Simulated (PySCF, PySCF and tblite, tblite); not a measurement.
# C9H9FO2: conformers and averaged spectra

Which conformers does C9H9FO2 (`CCOC(=O)c1cccc(F)c1`) populate, and what do their averaged NMR parameters look like?

Computed with tblite 0.8.0 (tight binding) and PySCF 2.14.0 (DFT, with response routines of our own); each step states its level. Atoms count from 0 throughout.

## (1) The molecule as given

21 atoms, charge 0, multiplicity 1; geometry from: MMFF94s geometry.

Bonds of the start (Å): C0–C1 1.51, C0–H12 1.08, C0–H13 1.10, C0–H14 1.09, C11–H20 1.09, C1–H15 1.11, C1–H16 1.10, C1–O2 1.42, C3–C5 1.49, C3–O4 1.22, C5–C11 1.40, C5–C6 1.40, C6–C7 1.39, C6–H17 1.09, C7–C8 1.39, C7–H18 1.09, C8–C9 1.39, C8–H19 1.09, C9–C11 1.39, C9–F10 1.34, O2–C3 1.36.

## (2) GFN2-xTB relaxation, conformer 1

What the job is given:

```
{"job": {"xc": "GFN2-xTB", "basis": "xTB", "kind": "relax"}, "charge": 0, "multiplicity": 1}
C      3.519200     0.297100    -0.430500
C      2.756000    -0.288900     0.738500
O      1.381700     0.061700     0.685400
C      0.584400    -0.749700    -0.062500
O      0.949600    -1.755600    -0.648700
C     -0.828800    -0.280700    -0.044000
C     -1.779600    -1.015900    -0.760300
C     -3.111500    -0.609800    -0.773900
C     -3.499700     0.527200    -0.083900
C     -2.558200     1.258200     0.626200
F     -2.934400     2.357500     1.284600
C     -1.223400     0.865800     0.654000
H      4.574900     0.083800    -0.348000
H      3.376500     1.384800    -0.468500
H      3.131800    -0.091900    -1.374500
H      3.151400     0.122900     1.694300
H      2.891000    -1.377400     0.803000
H     -1.485900    -1.920600    -1.300800
H     -3.853100    -1.188600    -1.328100
H     -4.534100     0.861600    -0.084300
H     -0.516800     1.475600     1.221400
```

Started as:

```sh
OMP_NUM_THREADS=1 python ens_run.py task.json out
```

This one command runs the whole study; its stages follow in the order run.

Log:

```text
step      E/eV     max force
  0    -999.39081    1.368
  1    -999.44158    1.156
  2    -999.45564    0.446
  3    -999.46418    0.197
  4    -999.47044    0.163
  5    -999.47318    0.149
  6    -999.47554    0.093
  7    -999.47647    0.064
  8    -999.47707    0.053
  9    -999.47748    0.046
 10    -999.47781    0.050
 11    -999.47807    0.045
 12    -999.47830    0.036
 13    -999.47830    0.036
 14    -999.47841    0.027
 15    -999.47857    0.047
 16    -999.47863    0.032
 17    -999.47869    0.031
 18    -999.47878    0.022
 19    -999.47882    0.021
 20    -999.47889    0.019
 21    -999.47895    0.021
 22    -999.47898    0.016
 23    -999.47901    0.014
 24    -999.47904    0.019
 25    -999.47907    0.015
 26    -999.47908    0.009
 27    -999.47909    0.008
 28    -999.47910    0.009
 29    -999.47911    0.010
 30    -999.47913    0.013
 31    -999.47915    0.012
 32    -999.47918    0.016
 33    -999.47921    0.020
 34    -999.47925    0.017
 35    -999.47927    0.009
 36    -999.47928    0.006
 37    -999.47929    0.006
 38    -999.47929    0.007
 39    -999.47930    0.006
 40    -999.47931    0.005
 41    -999.47931    0.005
 42    -999.47931    0.004
 43    -999.47932    0.005
 44    -999.47932    0.004
```

Gain 0.089 eV; displacement 0.03 Å root mean square.

GFN2-xTB relaxation, conformer 2:

What the job is given:

```
{"job": {"xc": "GFN2-xTB", "basis": "xTB", "kind": "relax"}, "charge": 0, "multiplicity": 1}
C      3.474400    -0.609700     0.495100
C      2.783900     0.711900     0.145200
O      1.382000     0.600300     0.370500
C      0.653400     0.130600    -0.685900
O      1.100600    -0.227500    -1.750400
C     -0.797400     0.065800    -0.337700
C     -1.287600     0.470700     0.912200
C     -2.651600     0.399100     1.192800
C     -3.529900    -0.082000     0.215500
C     -3.042600    -0.476000    -1.018300
F     -3.888600    -0.930700    -1.957000
C     -1.683700    -0.411000    -1.306300
H      4.546200    -0.520300     0.404600
H      3.119700    -1.411600    -0.161700
H      3.225700    -0.897500     1.524300
H      3.014000     1.023600    -0.857600
H      3.156300     1.497600     0.825500
H     -0.620400     0.833900     1.688800
H     -3.038300     0.709200     2.164600
H     -4.595900    -0.140400     0.416000
H     -1.329100    -0.719100    -2.280600
```

Log:

```text
step      E/eV     max force
  0    -999.37899    1.285
  1    -999.43476    0.441
  2    -999.45001    0.262
  3    -999.45808    0.279
  4    -999.46176    0.173
  5    -999.46458    0.170
  6    -999.46608    0.159
  7    -999.46694    0.060
  8    -999.46753    0.063
  9    -999.46817    0.054
 10    -999.46857    0.045
 11    -999.46888    0.038
 12    -999.46888    0.038
 13    -999.46900    0.030
 14    -999.46923    0.055
 15    -999.46930    0.045
 16    -999.46938    0.036
 17    -999.46949    0.023
 18    -999.46953    0.022
 19    -999.46961    0.020
 20    -999.46966    0.022
 21    -999.46970    0.017
 22    -999.46974    0.017
 23    -999.46977    0.016
 24    -999.46978    0.010
 25    -999.46979    0.007
 26    -999.46980    0.006
 27    -999.46981    0.009
 28    -999.46982    0.010
 29    -999.46984    0.012
 30    -999.46986    0.013
 31    -999.46988    0.013
 32    -999.46991    0.012
 33    -999.46993    0.010
 34    -999.46995    0.011
 35    -999.46996    0.008
 36    -999.46997    0.008
 37    -999.46998    0.007
 38    -999.46999    0.008
 39    -999.47000    0.006
 40    -999.47001    0.005
 41    -999.47001    0.005
 42    -999.47002    0.005
 43    -999.47002    0.006
 44    -999.47002    0.004
```

Relaxing gained 0.091 eV and moved the atoms by 0.03 Å on average (rms).

## (3) GFN2-xTB relaxation, conformer 3

What the job is given:

```
{"job": {"xc": "GFN2-xTB", "basis": "xTB", "kind": "relax"}, "charge": 0, "multiplicity": 1}
C     -3.689300     0.507700     0.414000
C     -2.751000    -0.569900    -0.059400
O     -1.399700    -0.074600     0.060900
C     -0.452200    -0.941800    -0.338500
O     -0.645100    -2.083600    -0.735100
C      0.895900    -0.347500    -0.189200
C      2.015000    -1.120700    -0.549300
C      3.313200    -0.601100    -0.425900
C      3.497100     0.687700     0.045600
C      2.382200     1.455700     0.403200
F      2.567100     2.701100     0.852800
C      1.090500     0.951700     0.291100
H     -4.741100     0.173900     0.361500
H     -3.577300     1.411700    -0.197900
H     -3.484500     0.804800     1.451600
H     -2.963900    -0.832800    -1.080100
H     -2.858000    -1.458500     0.586500
H      1.875500    -2.143900    -0.917300
H      4.163800    -1.210100    -0.704100
H      4.494200     1.111800     0.147000
H      0.258700     1.595400     0.582000
```

Log:

```text
step      E/eV     max force
  0    -999.35087    1.527
  1    -999.42420    1.434
  2    -999.44430    0.547
  3    -999.45256    0.178
  4    -999.45598    0.116
  5    -999.45744    0.120
  6    -999.45857    0.061
  7    -999.45912    0.057
  8    -999.45955    0.048
  9    -999.45988    0.036
 10    -999.45988    0.036
 11    -999.46000    0.025
 12    -999.46018    0.043
 13    -999.46026    0.038
 14    -999.46037    0.047
 15    -999.46055    0.034
 16    -999.46063    0.024
 17    -999.46074    0.022
 18    -999.46081    0.025
 19    -999.46085    0.013
 20    -999.46087    0.010
 21    -999.46088    0.008
 22    -999.46088    0.008
 23    -999.46089    0.006
 24    -999.46090    0.006
 25    -999.46090    0.006
 26    -999.46091    0.005
 27    -999.46091    0.004
 28    -999.46091    0.004
 29    -999.46092    0.005
 30    -999.46092    0.005
 31    -999.46092    0.004
 32    -999.46093    0.004
```

The energy fell by 0.110 eV, and the atoms moved 0.02 Å (root mean square).

**GFN2-xTB relaxation, conformer 4**

What the job is given:

```
{"job": {"xc": "GFN2-xTB", "basis": "xTB", "kind": "relax"}, "charge": 0, "multiplicity": 1}
C      3.714500     0.627900     0.134100
C      2.755300    -0.493500    -0.236000
O      1.426700    -0.022500    -0.078200
C      0.464500    -0.930500    -0.385100
O      0.666000    -2.087900    -0.730700
C     -0.899100    -0.361000    -0.203500
C     -1.102100     0.967300     0.212600
C     -2.395200     1.464800     0.370800
C     -3.488800     0.633200     0.102200
C     -3.285500    -0.675600    -0.307500
F     -4.337600    -1.463500    -0.567400
C     -2.000200    -1.184400    -0.463900
H      3.534100     1.497400    -0.505100
H      4.752000     0.311800     0.037000
H      3.527600     0.974900     1.164500
H      2.921400    -1.346500     0.458300
H      2.933700    -0.804700    -1.259700
H     -0.263800     1.616300     0.428200
H     -2.559400     2.489500     0.695800
H     -4.503500     1.007500     0.218800
H     -1.869600    -2.203600    -0.785500
```

Log:

```text
step      E/eV     max force
  0    -999.35279    1.665
  1    -999.41292    1.494
  2    -999.43413    0.404
  3    -999.44180    0.163
  4    -999.44587    0.137
  5    -999.44771    0.146
  6    -999.44896    0.066
  7    -999.44940    0.047
  8    -999.44970    0.044
  9    -999.44996    0.041
 10    -999.45019    0.032
 11    -999.45019    0.032
 12    -999.45028    0.026
 13    -999.45039    0.035
 14    -999.45043    0.036
 15    -999.45050    0.035
 16    -999.45064    0.021
 17    -999.45070    0.016
 18    -999.45075    0.013
 19    -999.45078    0.014
 20    -999.45080    0.011
 21    -999.45082    0.007
 22    -999.45082    0.006
 23    -999.45083    0.004
 24    -999.45083    0.005
 25    -999.45083    0.005
 26    -999.45084    0.004
 27    -999.45084    0.004
```

Gain 0.098 eV; displacement 0.02 Å root mean square.

## (4) Shieldings, conformer 1: PBE0/6-31G*

What the job is given:

```
{"job": {"xc": "PBE0", "basis": "6-31G*", "kind": "nmr", "pop": true}, "charge": 0, "multiplicity": 1}
C      3.508906     0.299307    -0.440634
C      2.757416    -0.292099     0.743239
O      1.371091     0.047493     0.700852
C      0.579108    -0.729956    -0.044278
O      0.962523    -1.701359    -0.648592
C     -0.834929    -0.268174    -0.034885
C     -1.775946    -1.008463    -0.746262
C     -3.100911    -0.613941    -0.770137
C     -3.502184     0.522077    -0.086947
C     -2.553318     1.245523     0.615642
F     -2.941881     2.351579     1.281711
C     -1.223856     0.874407     0.657119
H      4.568011     0.078035    -0.346350
H      3.372029     1.377536    -0.473345
H      3.139939    -0.132573    -1.367662
H      3.121497     0.119443     1.686874
H      2.855099    -1.382633     0.747061
H     -1.445019    -1.890127    -1.273117
H     -3.827300    -1.190092    -1.322266
H     -4.529326     0.851551    -0.091723
H     -0.509869     1.459409     1.213227
```

Log:

```text
coarse grid: 18616 points
cycle   1  E = -597.9124579042  dE =  2.225e+00  |g| = 9.808e-01  |ddm| = 4.722e+00
cycle   2  E = -597.5588862538  dE =  3.536e-01  |g| = 1.680e+00  |ddm| = 2.286e+00
cycle   3  E = -598.0804433610  dE = -5.216e-01  |g| = 3.199e-01  |ddm| = 1.653e+00
cycle   4  E = -598.1004832889  dE = -2.004e-02  |g| = 8.846e-02  |ddm| = 3.428e-01
cycle   5  E = -598.1018090103  dE = -1.326e-03  |g| = 2.780e-02  |ddm| = 8.200e-02
cycle   6  E = -598.1019823810  dE = -1.734e-04  |g| = 5.164e-03  |ddm| = 2.921e-02
cycle   7  E = -598.1019880140  dE = -5.633e-06  |g| = 1.601e-03  |ddm| = 5.796e-03
final grid: 183240 points
cycle   8  E = -598.0097006960  dE = -2.853e-05  |g| = 1.354e-02  |ddm| = 3.351e-02
cycle   9  E = -598.0096558385  dE =  4.486e-05  |g| = 2.056e-02  |ddm| = 3.003e-02
cycle  10  E = -598.0097392298  dE = -8.339e-05  |g| = 2.583e-03  |ddm| = 1.893e-02
cycle  11  E = -598.0097404876  dE = -1.258e-06  |g| = 6.342e-04  |ddm| = 2.355e-03
cycle  12  E = -598.0097405640  dE = -7.645e-08  |g| = 1.599e-04  |ddm| = 6.846e-04
cycle  13  E = -598.0097405693  dE = -5.210e-09  |g| = 4.104e-05  |ddm| = 1.727e-04
cycle  14  E = -598.0097405696  dE = -3.567e-10  |g| = 1.719e-05  |ddm| = 5.398e-05
converged SCF energy = -598.0097405696

GIAO shielding tensors (ppm)
atom      isotropic    diamagn.    paramagn.     s11        s22        s33       span
  0 C      180.456     248.930     -68.474    162.853    183.082    195.434     32.581
  1 C      137.038     238.926    -101.887     99.903    134.479    176.733     76.830
  2 O      157.231     401.149    -243.918      4.308    208.394    258.990    254.682
  3 C       39.647     251.225    -211.579    -45.762     75.441     89.261    135.024
  4 O      -28.919     402.032    -430.951   -276.849   -163.591    353.682    630.530
  5 C       69.083     256.053    -186.971    -12.947     53.539    166.656    179.604
  6 C       74.912     261.297    -186.385    -19.522     53.131    191.125    210.647
  7 C       72.428     257.973    -185.545    -20.803     53.716    184.372    205.175
  8 C       80.940     258.720    -177.780      2.683     61.030    179.108    176.425
  9 C       38.662     251.755    -213.093    -36.339     50.858    101.467    137.807
 10 F      302.123     471.917    -169.794    221.891    309.144    375.335    153.443
 11 C       83.229     264.620    -181.390     11.324     58.379    179.984    168.661
 12 H       31.503      28.519       2.983     27.784     28.369     38.354     10.570
 13 H       31.107      30.163       0.944     27.150     29.795     36.376      9.226
 14 H       30.612      29.904       0.708     25.876     31.103     34.859      8.983
 15 H       28.344      29.388      -1.044     23.135     28.636     33.262     10.127
 16 H       27.122      28.864      -1.742     23.219     27.176     30.970      7.751
 17 H       24.233      32.790      -8.557     19.742     24.094     28.862      9.121
 18 H       24.820      27.037      -2.216     20.998     25.780     27.682      6.684
 19 H       25.217      25.462      -0.244     21.769     25.619     28.263      6.494
 20 H       24.662      35.034     -10.372     19.602     23.933     30.452     10.850
```

Wall time 54 s (1 thread of Arm Neoverse V1, shared host); peak memory 1 GiB.

Key values: HOMO -7.16 eV, LUMO -1.20 eV; dipole 0.55 D.

Orbitals, density, ELF and potential are computed afterwards from the orbital file.

Frontier orbitals at PBE0/6-31G*, with the share of their density that lies nearest to each atom:

```csv
orbital,energy (eV),lies on
HOMO,-7.16,"C6, C9 about 24 % each; F10 10 %; C8, C11 about 10 % each"
LUMO,-1.20,"C3, C5, C8 about 16 % each; O4 12 %; C11 11 %"
```

ELF in a plane through or near 11 of the atoms.

Ten even steps from ' ' (0.00) to '@' (1.00):
```
                                                        
                                                        
                                                        
                                    ====--..            
                          ::**==  ..%%%%%%++            
                          %%@@@@..  ##--%%**            
                      ..  **@@@@++::==##++..            
                ..  ==##==  %%%%::%%::::==..++%%--      
      ..==--::==++::##%%##  ::++..##==@@####@@@@%%      
      **@@%%++%%%%++##%%**::++**##::..++..++@@@@##      
      ##@@@@++##%%----**++##%%==++::..##%%++++++::      
      ::##++::....    ==::++##**%%==%%..--==            
                    **####==  --::##%%--##@@**..        
                  ::%%%%####  **@@@@--==@@@@@@++        
                  ..**%%%%**  %%@@@@::..%%@@@@--        
                    ..--==..  ##@@@@..  ..**::          
                              ..==--                    
                                                        
                                                        
                                                        
```
The map spans 14.3 Å across and 10.4 Å up, centred on the molecule. Atoms in the plane (x, y in Å): C3 (-0.6, -0.6), C5 (0.8, -0.3), C6 (1.7, -1.3), C7 (3.1, -1.0), C8 (3.5, 0.3), C9 (2.6, 1.3), F10 (3.0, 2.6), C11 (1.2, 1.1), H17 (1.4, -2.3), H18 (3.8, -1.8), H20 (0.5, 1.9).

On the surface of density 0.002 e/bohr³ the electrostatic potential runs from -1.48 V near O4 to 1.04 V near H19.

## (5) Shieldings, conformer 2: PBE0/6-31G*

What the job is given:

```
{"job": {"xc": "PBE0", "basis": "6-31G*", "kind": "nmr", "pop": false}, "charge": 0, "multiplicity": 1}
C      3.463447    -0.617033     0.491785
C      2.785966     0.703572     0.155325
O      1.373966     0.629539     0.356050
C      0.645914     0.126640    -0.646935
O      1.109017    -0.232839    -1.701076
C     -0.804220     0.071666    -0.318760
C     -1.297744     0.469300     0.920703
C     -2.654275     0.392746     1.181369
C     -3.530206    -0.076809     0.216721
C     -3.021701    -0.466712    -1.010814
F     -3.871600    -0.922636    -1.951217
C     -1.673259    -0.402047    -1.297438
H      4.539539    -0.509318     0.391936
H      3.122588    -1.393025    -0.189137
H      3.228052    -0.912599     1.511449
H      2.982155     0.974208    -0.887275
H      3.125210     1.501730     0.818945
H     -0.614847     0.834543     1.670706
H     -3.036487     0.700529     2.142587
H     -4.590628    -0.144558     0.402119
H     -1.289809    -0.709955    -2.257515
```

Log:

```text
coarse grid: 18616 points
cycle   1  E = -597.9118754853  dE =  2.225e+00  |g| = 9.799e-01  |ddm| = 4.723e+00
cycle   2  E = -597.5719202425  dE =  3.400e-01  |g| = 1.664e+00  |ddm| = 2.304e+00
cycle   3  E = -598.0812057870  dE = -5.093e-01  |g| = 3.079e-01  |ddm| = 1.662e+00
cycle   4  E = -598.0993477842  dE = -1.814e-02  |g| = 9.012e-02  |ddm| = 3.298e-01
cycle   5  E = -598.1007183823  dE = -1.371e-03  |g| = 3.075e-02  |ddm| = 8.958e-02
cycle   6  E = -598.1009411348  dE = -2.228e-04  |g| = 7.361e-03  |ddm| = 3.550e-02
cycle   7  E = -598.1009536793  dE = -1.254e-05  |g| = 2.771e-03  |ddm| = 9.687e-03
cycle   8  E = -598.1009556049  dE = -1.926e-06  |g| = 6.722e-04  |ddm| = 3.152e-03
final grid: 183240 points
cycle   9  E = -598.0096486664  dE = -2.880e-05  |g| = 1.343e-02  |ddm| = 3.453e-02
cycle  10  E = -598.0096076719  dE =  4.099e-05  |g| = 2.001e-02  |ddm| = 2.924e-02
cycle  11  E = -598.0096868793  dE = -7.921e-05  |g| = 2.402e-03  |ddm| = 1.830e-02
cycle  12  E = -598.0096879644  dE = -1.085e-06  |g| = 6.659e-04  |ddm| = 2.314e-03
cycle  13  E = -598.0096880487  dE = -8.428e-08  |g| = 1.596e-04  |ddm| = 6.902e-04
cycle  14  E = -598.0096880537  dE = -5.030e-09  |g| = 3.735e-05  |ddm| = 1.665e-04
cycle  15  E = -598.0096880540  dE = -3.008e-10  |g| = 1.328e-05  |ddm| = 4.695e-05
converged SCF energy = -598.0096880540

GIAO shielding tensors (ppm)
atom      isotropic    diamagn.    paramagn.     s11        s22        s33       span
  0 C      180.455     248.928     -68.473    162.854    183.090    195.420     32.566
  1 C      136.999     238.915    -101.916     99.904    134.448    176.644     76.740
  2 O      156.540     401.070    -244.531      3.019    208.098    258.501    255.482
  3 C       39.584     251.260    -211.676    -44.998     74.767     88.984    133.982
  4 O      -28.441     402.028    -430.470   -275.897   -162.820    353.392    629.288
  5 C       68.870     256.273    -187.403    -13.245     53.517    166.337    179.581
  6 C       76.713     263.928    -187.215    -12.800     53.197    189.742    202.542
  7 C       72.577     258.672    -186.095    -20.793     54.847    183.678    204.471
  8 C       80.990     258.223    -177.234      2.960     61.004    179.004    176.044
  9 C       38.422     253.025    -214.603    -36.193     50.131    101.328    137.520
 10 F      301.938     469.907    -167.969    220.690    307.396    377.729    157.040
 11 C       81.592     261.930    -180.339      4.591     58.628    181.557    176.966
 12 H       31.503      28.518       2.986     27.791     28.374     38.345     10.554
 13 H       30.597      29.897       0.700     25.824     31.144     34.824      9.000
 14 H       31.121      30.162       0.959     27.198     29.751     36.415      9.217
 15 H       27.112      28.850      -1.738     23.211     27.196     30.928      7.717
 16 H       28.350      29.381      -1.032     23.150     28.607     33.292     10.142
 17 H       24.444      35.241     -10.798     19.463     24.015     29.853     10.391
 18 H       24.889      28.718      -3.830     21.024     25.712     27.931      6.907
 19 H       25.230      25.325      -0.095     21.778     25.688     28.223      6.445
 20 H       24.453      32.532      -8.079     19.852     24.164     29.342      9.491
```

Run time: 47 s. Hardware: 1 thread of Arm Neoverse V1, shared host; peak memory 0.88 GiB.

This run: HOMO -7.18 eV, LUMO -1.20 eV; dipole 2.90 D.

(Continued in part 2 of 2.)
